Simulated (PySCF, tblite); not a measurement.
# C4H11BF2Ge: infrared bands, NMR shifts and electronic excitations in gas and solvents

Aim: compute the infrared bands, NMR shifts and electronic excitations of C4H11BF2Ge (`C[C](C)(C)[GeH2][B](F)F`), and see what a dielectric continuum does where one was used.

Computed with tblite 0.8.0 and PySCF 2.14.0, with density-fitted response routines of our own, on a single molecule, in the gas phase or a continuum. Atoms count from 0, in the outputs and in this text.

## Step 1: The starting structure

19 atoms, charge 0, multiplicity 1; geometry from: force field or distance geometry start.

Bonds of the start (Å): C0–C1 1.53, C1–C2 1.53, C1–C3 1.53, C1–Ge4 1.98, Ge4–B5 2.02, B5–F6 1.45, B5–F7 1.45, C0–H8 1.11, C0–H9 1.10, C0–H10 1.12, C2–H11 1.11, C2–H12 1.12, C2–H13 1.12, C3–H14 1.11, C3–H15 1.10, C3–H16 1.12, Ge4–H17 1.55, Ge4–H18 1.55.

## Step 2: Optimising the geometry with GFN2-xTB

Job settings and geometry (Å):

```
{"job": {"kind": "relax", "xc": "GFN2-xTB", "basis": "xTB"}, "charge": 0, "multiplicity": 1}
C     -0.189000     0.955700    -1.334400
C     -0.512400     0.129000    -0.091300
C     -1.693500     0.728300     0.670700
C     -0.822900    -1.318000    -0.487400
Ge     1.051800     0.139700     1.116400
B      2.659100    -0.692800     0.218100
F      3.207700    -0.108700    -0.988700
F      3.284800    -1.860000     0.801800
H      0.064700     1.999000    -1.050800
H      0.655500     0.523700    -1.886400
H     -1.079900     0.982600    -2.014500
H     -1.485100     1.774800     0.972300
H     -1.934000     0.144700     1.592600
H     -2.603200     0.737000     0.019100
H     -1.717200    -1.355500    -1.139100
H      0.032900    -1.776000    -1.009500
H     -1.026500    -1.937200     0.426800
H      0.714200    -0.665300     2.392000
H      1.383100     1.608200     1.502500
```

Command:

```console
OMP_NUM_THREADS=1 python probes_run.py task.json out
```

One launch serves the whole session: the jobs run in the order shown.

The log of the run:

```text
step      E/eV     max force
  0    -730.83360    3.643
  1    -731.30399    2.375
  2    -731.45917    2.766
  3    -731.54108    0.737
  4    -731.57400    0.497
  5    -731.59789    0.339
  6    -731.60147    0.231
  7    -731.60845    0.192
  8    -731.61110    0.229
  9    -731.61498    0.248
 10    -731.61708    0.175
 11    -731.61868    0.116
 12    -731.61941    0.080
 13    -731.61975    0.047
 14    -731.61991    0.030
 15    -731.62006    0.032
 16    -731.62025    0.049
 17    -731.62046    0.060
 18    -731.62063    0.041
 19    -731.62073    0.022
 20    -731.62082    0.024
 21    -731.62093    0.040
 22    -731.62107    0.048
 23    -731.62119    0.032
 24    -731.62126    0.018
 25    -731.62129    0.015
 26    -731.62133    0.022
 27    -731.62137    0.022
 28    -731.62140    0.016
 29    -731.62143    0.013
 30    -731.62145    0.013
 31    -731.62149    0.016
 32    -731.62155    0.019
 33    -731.62161    0.024
 34    -731.62166    0.020
 35    -731.62169    0.014
 36    -731.62171    0.012
 37    -731.62173    0.013
 38    -731.62175    0.011
 39    -731.62177    0.013
 40    -731.62179    0.012
 41    -731.62180    0.011
 42    -731.62182    0.013
 43    -731.62185    0.015
 44    -731.62189    0.019
 45    -731.62193    0.016
 46    -731.62196    0.013
 47    -731.62198    0.011
 48    -731.62200    0.012
 49    -731.62202    0.013
 50    -731.62205    0.012
 51    -731.62208    0.015
 52    -731.62211    0.014
 53    -731.62215    0.016
 54    -731.62218    0.016
 55    -731.62220    0.012
 56    -731.62222    0.013
 57    -731.62225    0.018
 58    -731.62228    0.017
 59    -731.62230    0.011
 60    -731.62232    0.012
 61    -731.62233    0.013
 62    -731.62235    0.019
 63    -731.62238    0.019
 64    -731.62241    0.013
 65    -731.62244    0.014
 66    -731.62248    0.018
 67    -731.62254    0.022
 68    -731.62261    0.021
 69    -731.62265    0.014
 70    -731.62268    0.023
 71    -731.62269    0.019
 72    -731.62273    0.017
 73    -731.62278    0.011
 74    -731.62281    0.006
```

Step by step: (not every step is listed)

| step | energy from step 0 (eV) | largest force (eV/Å) |
| --- | --- | --- |
| 0 | 0.0000 | 3.6427 |
| 1 | -0.4704 | 2.3748 |
| 2 | -0.6256 | 2.7661 |
| 3 | -0.7075 | 0.7370 |
| 4 | -0.7404 | 0.4975 |
| 5 | -0.7643 | 0.3385 |
| 6 | -0.7679 | 0.2312 |
| 7 | -0.7748 | 0.1916 |
| 8 | -0.7775 | 0.2289 |
| 14 | -0.7863 | 0.0303 |
| 20 | -0.7872 | 0.0244 |
| 26 | -0.7877 | 0.0218 |
| 32 | -0.7879 | 0.0190 |
| 38 | -0.7881 | 0.0115 |
| 44 | -0.7883 | 0.0193 |
| 50 | -0.7884 | 0.0119 |
| 56 | -0.7886 | 0.0132 |
| 62 | -0.7887 | 0.0187 |
| 68 | -0.7890 | 0.0215 |
| 69 | -0.7890 | 0.0136 |
| 70 | -0.7891 | 0.0235 |
| 71 | -0.7891 | 0.0194 |
| 72 | -0.7891 | 0.0175 |
| 73 | -0.7892 | 0.0112 |
| 74 | -0.7892 | 0.0064 |

Close pairs (by a distance rule), those that changed most:

```
   bond  before (Å)  after (Å)  change (Å)
  B5–F6       1.449      1.316      -0.132
  B5–F7       1.447      1.315      -0.132
Ge4–H18       1.554      1.503      -0.051
 C1–Ge4       1.976      2.025      +0.048
Ge4–H17       1.546      1.503      -0.043
 C3–H16       1.123      1.090      -0.033
 C0–H10       1.121      1.090      -0.031
 C2–H13       1.119      1.089      -0.030
```

The next job starts from the end point, and lists it.

## Step 3: Vibrational analysis with GFN2-xTB

Job settings and geometry (Å):

```
{"job": {"kind": "ir", "xc": "GFN2-xTB", "basis": "xTB"}, "charge": 0, "multiplicity": 1}
C     -0.229178     0.953484    -1.330470
C     -0.526269     0.127583    -0.082981
C     -1.714129     0.725960     0.660845
C     -0.837781    -1.311386    -0.482599
Ge     1.109312     0.138415     1.110363
B      2.733264    -0.710824     0.244947
F      3.363594    -0.177925    -0.780304
F      3.230670    -1.872338     0.610622
H     -0.009658     1.986067    -1.062374
H      0.627402     0.548359    -1.869162
H     -1.086449     0.950277    -2.003402
H     -1.497178     1.747549     0.966539
H     -1.940240     0.143432     1.551816
H     -2.597366     0.737522     0.023073
H     -1.723826    -1.350039    -1.115946
H     -0.004999    -1.746150    -1.036348
H     -1.021659    -1.924267     0.399311
H      0.753762    -0.525974     2.410837
H      1.360925     1.569506     1.495652
```

The log of the run:

```text
mode    cm-1     km/mol
  1      10.5      0.06
  2      30.6      0.02
  3      56.3      1.02
  4     169.1      3.77
  5     199.2      0.12
  6     212.7      0.58
  7     217.2      2.46
  8     260.4      0.11
  9     262.8      0.25
 10     270.9      8.44
 11     300.7     16.49
 12     355.0     16.00
 13     371.1      6.07
 14     402.0     23.07
 15     434.2     20.04
 16     529.6      0.98
 17     542.2     23.12
 18     647.7      2.98
 19     667.1    175.44
 20     859.1      9.82
 21     866.0    194.86
 22     962.4      0.01
 23     968.7      0.19
 24     969.3      0.35
 25    1030.6      3.45
 26    1031.6      2.54
 27    1177.9    314.58
 28    1196.8     35.08
 29    1230.4      1.53
 30    1231.7      7.41
 31    1248.3    300.94
 32    1405.0      6.63
 33    1406.2      6.05
 34    1425.8      0.91
 35    1485.7      0.07
 36    1486.2      0.03
 37    1487.9      0.16
 38    1502.0      6.15
 39    1503.2      4.11
 40    1504.5      4.94
 41    1972.2    297.07
 42    2028.3    520.03
 43    2989.4     19.56
 44    2996.4     21.82
 45    2998.0      8.35
 46    3003.5     39.36
 47    3005.0     81.66
 48    3008.0     60.09
 49    3011.3     11.99
 50    3018.4     65.30
 51    3023.1     24.92
```

Which atoms move in the most intense modes:

```
cm⁻¹  km/mol                         atoms
 667   175.4            H18 45 %, H17 45 %
 866   194.9            H17 46 %, H18 46 %
1178   314.6     B5 52 %, F6 15 %, F7 13 %
1248   300.9     B5 70 %, F7 15 %, F6 13 %
1972   297.1            H18 53 %, H17 46 %
2028   520.0            H17 53 %, H18 45 %
3005    81.7  H13 40 %, H16 32 %, H10 12 %
3018    65.3            H12 50 %, H11 29 %
```

## Step 4: Geometry optimisation at PBE0-D3(BJ)/def2-SVP

Job settings and geometry (Å):

```
{"job": {"xc": "PBE0", "basis": "def2-SVP", "d3": "d3bj", "grid": 1, "shake": 0.01, "kind": "geom"}, "charge": 0, "multiplicity": 1}
C     -0.208770     0.927930    -1.326290
C     -0.531950     0.123060    -0.085140
C     -1.734330     0.723640     0.652190
C     -0.804550    -1.309130    -0.486130
Ge     1.106500     0.131730     1.099810
B      2.729360    -0.706000     0.242560
F      3.373170    -0.179920    -0.780060
F      3.246130    -1.866890     0.605570
H     -0.011490     1.991470    -1.043020
H      0.624710     0.545920    -1.859140
H     -1.095310     0.947360    -1.994580
H     -1.491370     1.748460     0.973240
H     -1.968520     0.153650     1.542220
H     -2.614050     0.740290     0.030080
H     -1.728270    -1.360800    -1.115680
H     -0.005530    -1.732090    -1.028870
H     -1.019720    -1.913150     0.397260
H      0.744500    -0.520130     2.416660
H      1.358780     1.561680     1.497940
```

The log of the run:

```text
step   0  E = -2459.48316469  max force = 0.039115
step   1  E = -2459.49186296  max force = 0.007876
step   2  E = -2459.49232510  max force = 0.002201
step   3  E = -2459.49239969  max force = 0.000975
step   4  E = -2459.49240523  max force = 0.000718
step   5  E = -2459.49241362  max force = 0.000573
step   6  E = -2459.49241459  max force = 0.000330
optimisation converged
```

Run time: 3.9 min. Hardware: 1 thread of Arm Neoverse N1, shared host; peak memory 0.81 GiB.

Step by step:

```
step  energy from step 0 (eV)  largest force component (eV/Å)
   0                   0.0000                          2.0114
   1                  -0.2367                          0.4050
   2                  -0.2493                          0.1132
   3                  -0.2513                          0.0501
   4                  -0.2514                          0.0369
   5                  -0.2517                          0.0295
   6                  -0.2517                          0.0170
```

Distances of close pairs at the start and the end, largest changes first:

```csv
bond,before (Å),after (Å),change (Å)
Ge4–B5,2.018,2.072,+0.054
C3–H15,1.054,1.103,+0.048
C0–H9,1.060,1.102,+0.041
Ge4–H18,1.506,1.544,+0.038
C1–Ge4,2.022,1.990,-0.032
Ge4–H17,1.513,1.543,+0.029
C2–H13,1.078,1.105,+0.027
C2–H12,1.083,1.101,+0.019
```

The final coordinates are the input of the step that follows.

```
                         at the end point                value
  point group (found at 0.08 Å tolerance)                   C1
rotational constants (GHz, main isotopes)  2.077, 0.905, 0.832
                        dipole moment (D)                 1.39
```

## Step 5: Shielding tensors: PBE0/pcSseg-1

Job settings and geometry (Å):

```
{"job": {"kind": "nmr", "xc": "PBE0", "basis": "pcSseg-1"}, "charge": 0, "multiplicity": 1}
C     -0.113014     0.960064    -1.317363
C     -0.503398     0.140994    -0.087468
C     -1.732433     0.745627     0.587946
C     -0.779844    -1.308876    -0.485396
Ge     1.011510     0.168981     1.203109
B      2.630686    -0.762135     0.307011
F      3.253042    -0.203550    -0.716047
F      3.055533    -1.960496     0.658223
H      0.093646     2.011114    -1.061111
H      0.782524     0.555211    -1.815218
H     -0.934358     0.954792    -2.056073
H     -1.558011     1.788034     0.898068
H     -2.031476     0.173180     1.480225
H     -2.590086     0.746465    -0.108788
H     -1.637047    -1.358275    -1.180282
H      0.080835    -1.768363    -0.999266
H     -1.024811    -1.937192     0.385778
H      0.608273    -0.566062     2.498022
H      1.357795     1.634018     1.544501
```

With the program's defaults for keys left out, this is: GIAO PBE0/pcSseg-1 NMR shielding, non-relativistic, gas phase.

The log of the run:

```text
coarse grid: 71112 points
cycle   1  E = -2459.6418252397  dE = -1.004e-01  |g| = 1.070e+00  |ddm| = 3.812e+00
cycle   2  E = -2459.5397818090  dE =  1.020e-01  |g| = 1.297e+00  |ddm| = 1.239e+00
cycle   3  E = -2459.7635604591  dE = -2.238e-01  |g| = 1.438e-01  |ddm| = 8.174e-01
cycle   4  E = -2459.7667479557  dE = -3.187e-03  |g| = 4.985e-02  |ddm| = 1.125e-01
cycle   5  E = -2459.7670830456  dE = -3.351e-04  |g| = 6.669e-03  |ddm| = 3.293e-02
cycle   6  E = -2459.7670925280  dE = -9.482e-06  |g| = 2.154e-03  |ddm| = 1.031e-02
final grid: 151384 points
cycle   7  E = -2459.7668627726  dE =  8.728e-07  |g| = 2.995e-03  |ddm| = 5.728e-03
cycle   8  E = -2459.7668602761  dE =  2.496e-06  |g| = 4.474e-03  |ddm| = 6.920e-03
cycle   9  E = -2459.7668649193  dE = -4.643e-06  |g| = 2.212e-04  |ddm| = 3.994e-03
cycle  10  E = -2459.7668649311  dE = -1.188e-08  |g| = 4.933e-05  |ddm| = 2.819e-04
cycle  11  E = -2459.7668649314  dE = -2.424e-10  |g| = 4.970e-06  |ddm| = 2.626e-05
converged SCF energy = -2459.7668649314

GIAO shielding tensors (ppm)
atom      isotropic    diamagn.    paramagn.     s11        s22        s33       span
  0 C      154.077     248.232     -94.155    138.780    140.163    183.289     44.509
  1 C      159.462     246.500     -87.038    156.270    157.967    164.149      7.879
  2 C      152.673     247.263     -94.589    135.038    139.260    183.722     48.684
  3 C      152.914     248.416     -95.502    135.408    140.473    182.862     47.454
  4 Ge    1532.330    2760.366   -1228.037   1437.152   1488.162   1671.676    234.525
  5 B       68.272     194.875    -126.603     37.459     80.888     86.469     49.010
  6 F      191.846     469.043    -277.197    -30.798    272.841    333.495    364.293
  7 F      185.723     466.415    -280.691    -38.462    266.894    328.738    367.200
  8 H       29.991      31.555      -1.564     25.887     27.769     36.317     10.430
  9 H       29.892      31.881      -1.989     24.721     29.273     35.683     10.962
 10 H       30.343      31.138      -0.795     26.617     27.433     36.979     10.362
 11 H       29.979      30.932      -0.953     25.517     27.999     36.421     10.904
 12 H       29.984      30.957      -0.974     25.494     28.047     36.411     10.917
 13 H       30.350      30.585      -0.234     26.629     27.348     37.073     10.444
 14 H       30.313      31.207      -0.894     26.585     27.373     36.981     10.395
 15 H       30.232      32.122      -1.890     25.503     29.316     35.877     10.374
 16 H       29.914      31.666      -1.752     25.722     27.868     36.150     10.428
 17 H       27.639      30.701      -3.062     21.616     22.991     38.310     16.693
 18 H       27.570      30.505      -2.935     21.790     22.833     38.086     16.297
```

Wall time 96 s (1 thread of Arm Neoverse N1, shared host); peak memory 1 GiB.

The references, computed at this level on geometries of the same kind, shield at (ppm): ¹H TMS 31.27, ¹³C TMS 184.4, ¹⁹F CFCl3 177.2, ¹¹B BF3·OEt2 100.7, ⁷³Ge GeMe4 1330. Their shielding less the atom's gives the shift. The references are single molecules in the gas phase, so shifts against H2O, NH3, PH3, H3PO4 or CFCl3 are not on the usual liquid scales and can be off by tens of ppm. Atoms listed in one row are averaged.

| atoms | environment | σ (ppm) | δ (ppm) |
| --- | --- | --- | --- |
| C0, C2, C3 | methyl carbon | 153.2 | 31.2 |
| C1 | fully substituted sp3 carbon bonded to Ge | 159.5 | 24.9 |
| H17, H18 | hydrogen on a germanium bonded to C, B | 27.60 | 3.66 |
| H8, H9, H10, H11, H12 and 4 more | hydrogen on a methyl carbon | 30.11 | 1.16 |
| Ge4 | germanium bonded to C, B, 2 H | 1532 | -202 |
| B5 | boron bonded to 2 F, Ge | 68.3 | 32.5 |
| F6, F7 | fluorine bonded to B | 188.8 | -11.5 |

The run also stored atomic charges by several schemes (e):

| atoms | Mulliken | IAO | Hirshfeld | ESP fit |
| --- | --- | --- | --- | --- |
| C0, C2, C3 | -0.16 | -0.40 | -0.12 | -0.57 |
| C1 | -0.81 | -0.14 | -0.04 | 0.62 |
| Ge4 | 0.09 | 0.39 | 0.25 | -0.20 |
| B5 | 0.68 | 0.51 | 0.23 | 0.67 |
| F6, F7 | -0.28 | -0.30 | -0.14 | -0.29 |

Mayer bond orders: C0–C1 1.00, C1–C2 1.00, C1–C3 0.99, C1–Ge4 0.88, Ge4–B5 0.92, B5–F6 1.10, B5–F7 1.12.

Orbitals, density, ELF and potential are computed afterwards from the orbital file.

Frontier orbitals at PBE0/pcSseg-1, with the share of their density that lies nearest to each atom:

```
orbital  energy (eV)                                  lies on
   HOMO        -7.81                C1 32 %; Ge4 19 %; B5 7 %
   LUMO        -0.93  B5 47 %; F6, F7 about 9 % each; Ge4 9 %
```

ELF in a plane through or near 6 of the atoms.

Values, 10 rows by 14 columns:
```
0.00 0.00 0.00 0.00 0.00 0.00 0.00 0.00 0.00 0.00 0.00 0.00 0.00 0.00
0.00 0.00 0.00 0.00 0.00 0.08 0.22 0.01 0.00 0.00 0.00 0.00 0.00 0.00
0.00 0.00 0.00 0.00 0.15 0.99 1.00 0.38 0.03 0.67 0.03 0.00 0.00 0.00
0.00 0.00 0.01 0.01 0.12 0.64 0.70 0.13 0.67 0.99 0.24 0.01 0.00 0.00
0.00 0.00 0.34 0.48 0.68 0.35 0.20 0.73 0.77 0.35 0.87 0.31 0.00 0.00
0.00 0.00 0.07 0.25 0.21 0.74 0.39 0.12 0.56 0.75 1.00 0.69 0.00 0.00
0.00 0.00 0.22 0.73 0.57 0.01 0.53 0.48 0.63 0.23 0.01 0.00 0.00 0.00
0.00 0.00 0.01 0.12 0.08 0.01 0.96 0.38 0.94 0.95 0.01 0.00 0.00 0.00
0.00 0.00 0.00 0.00 0.00 0.00 0.02 0.01 0.05 0.01 0.00 0.00 0.00 0.00
0.00 0.00 0.00 0.00 0.00 0.00 0.00 0.00 0.00 0.00 0.00 0.00 0.00 0.00
```
The map spans 12.3 Å across and 10.1 Å up, centred on the molecule. Atoms in the plane (x, y in Å): C1 (0.5, 0.0), C2 (1.8, 0.8), B5 (-2.8, 0.0), H12 (1.8, 1.7), H13 (2.7, 0.2), H17 (-1.0, 2.4).

On the surface of density 0.002 e/bohr³ the electrostatic potential runs from -0.65 V near F7 to 1.57 V near B5.

## Step 6: Ultraviolet spectrum: PBE0/def2-SVPD

The job, as its differences from that of step 5:

```diff
@@ -1,2 +1,2 @@
-{"job": {"kind": "nmr", "xc": "PBE0", "basis": "pcSseg-1"}, "charge": 0, "multiplicity": 1}
+{"job": {"kind": "uv", "xc": "PBE0", "basis": "def2-SVPD", "ip": true}, "charge": 0, "multiplicity": 1}
 C     -0.113014     0.960064    -1.317363
```

With the program's defaults for keys left out, this is: TDDFT PBE0/def2-SVPD, vertical, gas phase, core orbitals frozen in the response.

The log of the run:

```text
coarse grid: 71112 points
cycle   1  E = -2459.4029390741  dE = -8.743e-02  |g| = 7.264e-01  |ddm| = 8.547e+00
cycle   2  E = -2459.3187476407  dE =  8.419e-02  |g| = 1.013e+00  |ddm| = 2.529e+00
cycle   3  E = -2459.4971866633  dE = -1.784e-01  |g| = 7.694e-02  |ddm| = 1.356e+00
cycle   4  E = -2459.4981771935  dE = -9.905e-04  |g| = 2.403e-02  |ddm| = 1.832e-01
cycle   5  E = -2459.4982796346  dE = -1.024e-04  |g| = 4.990e-03  |ddm| = 4.919e-02
cycle   6  E = -2459.4982858207  dE = -6.186e-06  |g| = 1.388e-03  |ddm| = 2.110e-02
final grid: 151384 points
cycle   7  E = -2459.4980779761  dE =  2.578e-07  |g| = 2.001e-03  |ddm| = 2.299e-02
cycle   8  E = -2459.4980767528  dE =  1.223e-06  |g| = 3.051e-03  |ddm| = 1.150e-02
cycle   9  E = -2459.4980789437  dE = -2.191e-06  |g| = 1.273e-04  |ddm| = 6.021e-03
cycle  10  E = -2459.4980789478  dE = -4.083e-09  |g| = 2.622e-05  |ddm| = 5.017e-04
cycle  11  E = -2459.4980789479  dE = -8.868e-11  |g| = 7.713e-06  |ddm| = 6.293e-05
converged SCF energy = -2459.4980789479

Static polarisability (au): isotropic 96.047, principal 89.079 92.327 106.733

Singlet excitations
state   eV       nm        f      main configurations
  1   5.7709    214.8   0.10534   H->L 0.97
  2   6.4591    192.0   0.01330   H-1->L 0.96
  3   7.0834    175.0   0.15551   H->L+1 0.90
  4   7.1148    174.3   0.02848   H-2->L 0.89
  5   7.5611    164.0   0.00230   H-3->L 0.93
  6   7.5680    163.8   0.00093   H-4->L 0.91
  7   7.6852    161.3   0.05823   H->L+2 0.80
  8   7.8982    157.0   0.00545   H->L+4 0.50, H->L+3 0.25, H->L+2 0.09
  9   8.0206    154.6   0.09639   H->L+5 0.30, H-1->L+1 0.29, H->L+3 0.23
 10   8.0372    154.3   0.02479   H-1->L+1 0.51, H->L+3 0.35

Triplet excitations (Tamm-Dancoff, eV): 4.8071 5.6412 6.8200 6.8629
Vertical ionisation energy (delta-SCF) = 9.5441 eV
```

Wall time 10 min (1 thread of Arm Neoverse N1, shared host); peak memory 1.1 GiB.

Frontier orbitals and where they lie:

| orbital | eV | atoms |
| --- | --- | --- |
| HOMO−3 | -9.65 | C2 23 %, C1 20 %, C3 15 % |
| HOMO−2 | -9.36 | Ge4 34 %, H18 21 %, H17 20 % |
| HOMO−1 | -8.80 | Ge4 32 %, B5 20 %, H18 9 % |
| HOMO | -7.78 | C1 29 %, Ge4 22 %, C2 8 % |
| LUMO | -1.00 | B5 36 %, Ge4 19 %, F7 14 % |
| LUMO+1 | 0.28 | B5 26 %, Ge4 18 %, H17 6 % |
| LUMO+2 | 0.98 | B5 20 %, Ge4 17 %, C2 8 % |

With each of the 10 states as a Gaussian band of 0.4 eV half-width at 1/e, the curve within the window shown has maxima at 215 nm (ε 4,300), 175 nm (ε 7,800), 157 nm (ε 6,600) L/(mol cm). Beyond the last state computed it falls off for lack of states. The curve at chosen wavelengths:

```
 nm  ε (L/mol/cm)
149          2893
153          5557
156          6575
160          6209
164          5519
167          5837
171          7161
174          7808
178          7113
182          5068
185          3467
189          1972
193          1324
196          1289
200          1714
204          2531
207          3238
211          4006
215          4294
218          4128
222          3498
225          2857
229          1985
233          1250
236           835
240           454
```

Leading natural transition orbitals of singlet state 3: the hole lies on C1 32 %; Ge4 19 %; B5 8 %; the particle on H17, H18 about 11 % each; F6, F7 about 8 % each; B5 8 %.

Leading natural transition orbitals of singlet state 1: the hole lies on C1 31 %; Ge4 19 %; B5 8 %; the particle on B5 48 %; F6, F7 about 9 % each; H18 8 %.

Ground-state properties from the same run:

```csv
property,computed
dipole moment (D),1.58
polarisability (Å³),14.23
HOMO–LUMO gap (eV),6.78
−ε(HOMO) (eV),7.78
```

(Part 1 of 2 ends here.)
